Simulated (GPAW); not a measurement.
GaF:

```
Ga F
1.0
     0.00000    2.84624    2.84624
     2.84624    0.00000    2.84624
     2.84624    2.84624    0.00000
Ga F
1 1
Direct
  0.25000 0.25000 0.25000
  0.00000 0.00000 0.00000
```

The cell was built by a generator and needn't be a form met in nature.

* Program: GPAW 26.7.0
* Task: relaxation of cell and atoms
* Functional: revPBE
* Dispersion: D3(BJ)+ATM
* Potentials or basis: the program's PAW data sets (release 1.2.1) made for this functional
* Cutoff: 800 eV
* Basis: pw
* k mesh: 8 × 8 × 8
* Occupations: fermi-dirac, width 0.05 eV
* Spin: no spin polarisation

At the start: pressure 6.8 GPa; volume 23.06 Å³/atom.

**Question.** Where does the relaxation end?

**Answer.** Over 6 steps the energy falls by 39.0 meV/atom and the volume is 24.48 Å³/atom (+6.2 %); space group F-43m (No. 216, to 0.05 Å).

Step by step:
| step | energy change (eV) | largest force (eV/Å) | pressure (GPa) | volume (Å³) |
| --- | --- | --- | --- | --- |
| 1 | 0.0000 | 0.0000 | 6.77 | 46.12 |
| 2 | -0.0417 | 0.0000 | 5.21 | 47.09 |
| 3 | -0.0666 | 0.0000 | -2.64 | 50.85 |
| 4 | -0.0781 | 0.0000 | -1.08 | 49.49 |
| 5 | -0.0758 | 0.0000 | 0.75 | 48.61 |
| 6 | -0.0780 | 0.0000 | -0.08 | 48.96 |

Final structure:
```
Ga F
1.0
     0.00000    2.90366    2.90366
     2.90366    0.00000    2.90366
     2.90366    2.90366    0.00000
Ga F
1 1
Direct
  0.25000 0.25000 0.25000
  0.00000 0.00000 0.00000
```

Caveat: the data sets keep Ga 3d, Li 1s and Be 1s frozen, and some such compounds lay over 1.5 % in volume off other programs; the real-space grid changes only in steps as the cell moves.

Cost: the GPAW run behind this (2 atoms in its input) took 81 s on one thread of Arm Neoverse V2. The host was shared, so the time is rough.
